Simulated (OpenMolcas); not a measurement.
# GeH3O2F (SMILES [OH][GeH]([OH])[F]), step by step

Aim: a single-point energy (HF/ANO-R0), then the energy (CASSCF(2,2)/ANO-R1), then the energy along one coordinate (CASPT2(2,2)/ANO-R1), then the energy along one coordinate (SC-NEVPT2(2,2)/ANO-R1), then the energy along one coordinate (MC-PDFT[tPBE](2,2)/ANO-R1) of GeH3O2F. 

The calculation is run with OpenMolcas 26.06.

## (1) Starting point

The species is GeH3O2F (7 atoms), meant as a singlet with charge 0. As SMILES, `[OH][GeH]([OH])[F]`. The shape is that of a PBE0-D4/def2-TZVP optimisation. This is one conformer, not always the lowest.

Bond lengths: O1–Ge2 1.758 Å, Ge2–O3 1.748 Å, Ge2–F4 1.736 Å, O1–H5 0.961 Å, Ge2–H6 1.522 Å, O3–H7 0.961 Å. Angles: O1–Ge2–O3 108.4°, O1–Ge2–F4 104.7°, O3–Ge2–F4 110.1°, O1–Ge2–H6 116.0°, O3–Ge2–H6 108.9°, F4–Ge2–H6 108.5°, Ge2–O1–H5 112.4°, Ge2–O3–H7 112.8°.

## (2) The energy at HF/ANO-R0 (sfX2C) (run 1)

geom.xyz reads:

```xyz
7

O     -0.352900     1.140300    -0.859300
Ge    -0.107500    -0.026800     0.432400
O      1.518200    -0.656000     0.307600
F     -1.260300    -1.284500     0.113200
H     -1.209200     1.041800    -1.283900
H     -0.331400     0.485800     1.847500
H      1.804400    -0.768700    -0.603100
```

step1.input reads:

```
&GATEWAY
Coord
geom.xyz
Basis
ANO-R0
Group
NoSym
&SEWARD
&SCF
PrOrbitals
0
&LOCALISATION
Occupied
Freeze
Pipek-Mezey
&LOCALISATION
FileOrb
$Project.LocOrb
Virtual
Pipek-Mezey
```

On the command line:

```sh
$ export MOLCAS_MEM=1860
$ pymolcas step1.input > step1.log
```

Standard output:

```text
--- Start Module: gateway ---
[...]
--- Stop Module: gateway /rc=_RC_ALL_IS_WELL_ ---
[...]
      Basis functions           36
[...]
       Convergence after  12 Iterations
[...]
::    Total SCF energy                              -2347.5584160609
[...]
      Total spin, S                                     0.0000000000
[...]
      Total electronic charge=   60.000000
      Total            charge=   -0.000000
[...]
      Dipole Moment (debye):
      Origin of the operator (angstrom)=   -0.1015   -0.1397    0.1974
                   X= -3.4238E-01               Y= -1.3310E-01               Z= -2.2917E+00           Total=  2.3209E+00
      Quadrupole Moment (debye*angstrom):
[...]
--- Start Module: localisation ---
[...]
--- Stop Module: localisation /rc=_RC_ALL_IS_WELL_ ---
--- Start Module: localisation ---
[...]
--- Stop Module: localisation /rc=_RC_ALL_IS_WELL_ ---
[...]
```

Run time: 3.3 s. Hardware: 1 thread of Intel Xeon 6975P-C (Granite Rapids), shared host; peak memory 0.38 GiB.

## (3) A single-point energy at CASSCF(2,2)/ANO-R1 (sfX2C, RICD fitting) (run 2)

geom.xyz is that of step 2.

step2.input reads:

```
* FGeH3O2 CASSCF
>>> EXPORT MOLCAS_PRINT=2
&GATEWAY
Coord=geom.xyz
Basis=ANO-R0
Group=NoSym
&SEWARD
&RASSCF
FileOrb=$CurrDir/step1.LocOrb
Alter=2
1 29 30
1 31 36
Spin=1
Nactel=2 0 0
Inactive=29
Ras2=2
OrbListing=Nothing
>>> COPY $Project.RunFile RUNFIL1
>>> COPY $Project.RasOrb INPORB
&GATEWAY
Coord=geom.xyz
Basis=ANO-R1
Group=NoSym
RICD
&SEWARD
>>> COPY $Project.RunFile RUNFIL2
&EXPBAS
&RASSCF
FileOrb=$Project.ExpOrb
Spin=1
Nactel=2 0 0
Inactive=29
Ras2=2
OrbListing=Nothing
```

On the command line:

```sh
$ export MOLCAS_MEM=1860
$ pymolcas step2.input > step2.log
```

Standard output:

```text
--- Start Module: gateway ---
[...]
      Basis functions           36
[...]
      Number of active orbitals                  2
[...]
      Spin quantum number                      0.0
[...]
      Active orbitals                            2
[...]
      Number of CSFs                             3
[...]
      Number of root(s) required                 1
[...]
      Convergence after 15 iterations
[...]
      printout of CI-coefficients larger than  0.05 for root  1
      energy=   -2347.577967
      conf/sym  11     Coeff  Weight
             1  20   0.99152 0.98311
             3  02  -0.12995 0.01689
      Natural orbitals and occupation numbers for root  1
      sym 1:   1.966226   0.033774
      ************************************************************************************************************************
      *                                                    Final results                                                     *
[...]
::    RASSCF root number  1 Total energy:  -2347.57796699
[...]
      Basis functions           96
[...]
      Convergence after 23 iterations
[...]
      Natural orbitals and occupation numbers for root  1
      sym 1:   1.980028   0.019972
      ************************************************************************************************************************
      *                                                    Final results                                                     *
[...]
::    RASSCF root number  1 Total energy:  -2348.44636818
[...]
      Total electronic charge=   60.000000
      Total            charge=   -0.000000
[...]
      Dipole Moment (debye):
      Origin of the operator (angstrom)=   -0.1015   -0.1397    0.1974
                   X= -5.5141E-01               Y=  1.0839E+00               Z= -5.8837E-01           Total=  1.3509E+00
      Quadrupole Moment (debye*angstrom):
[...]
```

Wall time 14 s (1 thread of Intel Xeon 6975P-C (Granite Rapids), shared host); peak memory 0.38 GiB.

## (4) An energy scan at CASPT2(2,2)/ANO-R1 (sfX2C, RICD fitting, ipea shift 0.25 Eh, pt2 variant SS) (run 3)

step3.input reads:

```
* FGeH3O2 CASPT2
>>> COPY $CurrDir/step2.RasOrb $Project.RasOrb
>>> ForEach K in (1, 2, 3, 4, 5, 6, 7, 8, 9)
&GATEWAY
Coord=$CurrDir/point$K.xyz
Basis=ANO-R1
Group=NoSym
RICD
&SEWARD
&RASSCF
FileOrb=$Project.RasOrb
Spin=1
Nactel=2 0 0
Inactive=29
Ras2=2
OrbListing=Nothing
&CASPT2
Imaginary=0.2
Frozen=12
>>> EndDo
```

On the command line:

```sh
$ export MOLCAS_MEM=1860
$ pymolcas step3.input > step3.log
```

Standard output:

```text
[...]
      Basis functions           96
[...]
      Number of active orbitals                  2
[...]
      Spin quantum number                      0.0
[...]
      Active orbitals                            2
[...]
      Number of CSFs                             3
[...]
      Number of root(s) required                 1
[...]
      Convergence after 21 iterations
[...]
      printout of CI-coefficients larger than  0.05 for root  1
      energy=   -2348.425053
      conf/sym  11     Coeff  Weight
             1  20   0.99679 0.99359
             3  02  -0.08003 0.00641
      Natural orbitals and occupation numbers for root  1
      sym 1:   1.987190   0.012810
      ************************************************************************************************************************
      *                                                    Final results                                                     *
[...]
::    RASSCF root number  1 Total energy:  -2348.42505271
[...]
::    CASPT2 Root  1     Total energy:  -2349.45633303
[...]
      Convergence after 18 iterations
[...]
      Natural orbitals and occupation numbers for root  1
      sym 1:   1.980032   0.019968
      ************************************************************************************************************************
      *                                                    Final results                                                     *
[...]
      Convergence after 14 iterations
[...]
      Convergence after 12 iterations
[...]
      Convergence after 10 iterations
[...]
::    RASSCF root number  1 Total energy:  -2348.29911299
[...]
::    CASPT2 Root  1     Total energy:  -2349.29909045
[...]
      Convergence after  8 iterations
[...]
::    RASSCF root number  1 Total energy:  -2348.29823762
[...]
      Reference weight:           0.83269
[...]
::    CASPT2 Root  1     Total energy:  -2349.29746063
[...]
```

Wall time 87 s (1 thread of Intel Xeon 6975P-C (Granite Rapids), shared host); peak memory 0.16 GiB.

The scan, from its lowest point:

| Ge2–O1 (Å) | energy (kJ/mol) |
| --- | --- |
| 1.582 | 50.4 |
| 1.758 | 0.0 |
| 1.934 | 40.9 |
| 2.198 | 154.0 |
| 2.549 | 296.5 |
| 2.989 | 403.2 |
| 3.516 | 448.9 |
| 4.219 | 463.2 |
| 5.274 | 467.5 |

## (5) An energy scan at SC-NEVPT2(2,2)/ANO-R1 (sfX2C, RICD fitting, pt2 variant SC-NEVPT2) (run 4)

step4.input reads:

```
>>> COPY $CurrDir/step2.RasOrb $Project.RasOrb
>>> ForEach K in (1, 2, 3, 4, 5, 6, 7, 8, 9)

&GATEWAY
  COORD = $CurrDir/point$K.xyz
  BASIS = ANO-R1
  GROUP = NoSym
  RICD

&SEWARD

&RASSCF
  FILEORB = $Project.RasOrb
  SPIN = 1
  NACTEL = 2 0 0
  INACTIVE = 29
  RAS2 = 2
  ORBLISTING = Nothing

&CASPT2
  SC-NEVPT2
  FROZEN = 12
>>> EndDo
```

On the command line:

```sh
$ export MOLCAS_MEM=1860
$ pymolcas step4.input > step4.log
```

Standard output:

```text
--- Start Module: gateway ---
[...]
      Basis functions           96
[...]
      Number of active orbitals                  2
[...]
      Spin quantum number                      0.0
[...]
      Active orbitals                            2
[...]
      Number of CSFs                             3
[...]
      Number of root(s) required                 1
[...]
      Convergence after 21 iterations
[...]
      printout of CI-coefficients larger than  0.05 for root  1
      energy=   -2348.425053
      conf/sym  11     Coeff  Weight
             1  20   0.99679 0.99359
             3  02  -0.08003 0.00641
      Natural orbitals and occupation numbers for root  1
      sym 1:   1.987190   0.012810
      ************************************************************************************************************************
      *                                                    Final results                                                     *
[...]
::    RASSCF root number  1 Total energy:  -2348.42505271
[...]
::    SC-NEVPT2 Root  1     Total energy:  -2349.45124064
[...]
      Convergence after 18 iterations
[...]
      Natural orbitals and occupation numbers for root  1
      sym 1:   1.980032   0.019968
      ************************************************************************************************************************
      *                                                    Final results                                                     *
[...]
      Convergence after 14 iterations
[...]
      Convergence after 12 iterations
[...]
      Convergence after 10 iterations
[...]
::    RASSCF root number  1 Total energy:  -2348.29911299
[...]
::    SC-NEVPT2 Root  1     Total energy:  -2349.29488415
[...]
      Convergence after  8 iterations
[...]
::    RASSCF root number  1 Total energy:  -2348.29823762
[...]
::    SC-NEVPT2 Root  1     Total energy:  -2349.29342512
[...]
```

Wall time 83 s (1 thread of Intel Xeon 6975P-C (Granite Rapids), shared host); peak memory 0.16 GiB.

The scan, from its lowest point:

| Ge2–O1 (Å) | energy (kJ/mol) |
| --- | --- |
| 1.582 | 55.1 |
| 1.758 | 0.0 |
| 1.934 | 36.0 |
| 2.198 | 145.9 |
| 2.549 | 293.5 |
| 2.989 | 406.3 |
| 3.516 | 452.0 |
| 4.219 | 465.6 |
| 5.274 | 469.4 |

## (6) An energy scan at MC-PDFT[tPBE](2,2)/ANO-R1 (sfX2C, RICD fitting) (run 5)

step5.input reads:

```
* FGeH3O2 MC-PDFT
>>> COPY $CurrDir/step2.RasOrb $Project.RasOrb
>>> ForEach K in (1, 2, 3, 4, 5, 6, 7, 8, 9)
&GATEWAY
Coord
$CurrDir/point$K.xyz
Basis
ANO-R1
Group
NoSym
RICD
&SEWARD
&RASSCF
FileOrb
$Project.RasOrb
Spin
1
Nactel
2 0 0
Inactive
29
Ras2
2
OrbListing
Nothing
&MCPDFT
KSDFT
T:PBE
>>> EndDo
```

On the command line:

```sh
$ export MOLCAS_MEM=1860
$ pymolcas step5.input > step5.log
```

Standard output:

```text
--- Start Module: gateway ---
[...]
      Basis functions           96
[...]
      Number of active orbitals                  2
[...]
      Spin quantum number                      0.0
[...]
      Active orbitals                            2
[...]
      Number of CSFs                             3
[...]
      Number of root(s) required                 1
[...]
      Convergence after 21 iterations
[...]
      printout of CI-coefficients larger than  0.05 for root  1
      energy=   -2348.425053
      conf/sym  11     Coeff  Weight
             1  20   0.99679 0.99359
             3  02  -0.08003 0.00641
      Natural orbitals and occupation numbers for root  1
      sym 1:   1.987190   0.012810
      ************************************************************************************************************************
      *                                                    Final results                                                     *
[...]
::    RASSCF root number  1 Total energy:  -2348.42505271
[...]
::    MCPDFT root number  1 Total energy:  -2350.68529154
[...]
      Convergence after 18 iterations
[...]
      Natural orbitals and occupation numbers for root  1
      sym 1:   1.980032   0.019968
      ************************************************************************************************************************
      *                                                    Final results                                                     *
[...]
      Convergence after 14 iterations
[...]
      Convergence after 12 iterations
[...]
      Convergence after 10 iterations
[...]
::    RASSCF root number  1 Total energy:  -2348.29911299
[...]
::    MCPDFT root number  1 Total energy:  -2350.52976533
[...]
      Convergence after  8 iterations
[...]
::    RASSCF root number  1 Total energy:  -2348.29823762
[...]
::    MCPDFT root number  1 Total energy:  -2350.52848399
[...]
```

It took 84 s on 1 thread of Intel Xeon 6975P-C (Granite Rapids), shared host; peak memory 0.16 GiB.

The scan, from its lowest point:

| Ge2–O1 (Å) | energy (kJ/mol) |
| --- | --- |
| 1.582 | 59.5 |
| 1.758 | 0.0 |
| 1.934 | 31.2 |
| 2.198 | 132.5 |
| 2.549 | 272.0 |
| 2.989 | 394.5 |
| 3.516 | 451.4 |
| 4.219 | 467.8 |
| 5.274 | 471.2 |

## (7) Results

| quantity | value |
| --- | --- |
| run 1, HF/ANO-R0: total energy | -2347.55842 Eh |
| run 1, HF/ANO-R0: dipole moment | 2.32 D |
| run 1, HF/ANO-R0: HOMO energy | -11.78 eV |
| run 1, HF/ANO-R0: LUMO energy | 4.17 eV |
| run 1, HF/ANO-R0: HOMO–LUMO gap | 15.94 eV |
| run 2, CASSCF(2,2)/ANO-R1: total energy | -2348.44637 Eh |
| run 2, CASSCF(2,2)/ANO-R1: dipole moment (CASSCF density) | 1.35 D |
| run 3, CASPT2(2,2)/ANO-R1: lowest energy of the scan | -2349.47552 Eh |
| run 4, SC-NEVPT2(2,2)/ANO-R1: lowest energy of the scan | -2349.47221 Eh |
| run 5, MC-PDFT[tPBE](2,2)/ANO-R1: lowest energy of the scan | -2350.70796 Eh |

Mulliken charges (run 2, CASSCF(2,2)/ANO-R1) run from -0.55 on O3 to +1.11 on Ge2; they depend strongly on the basis.
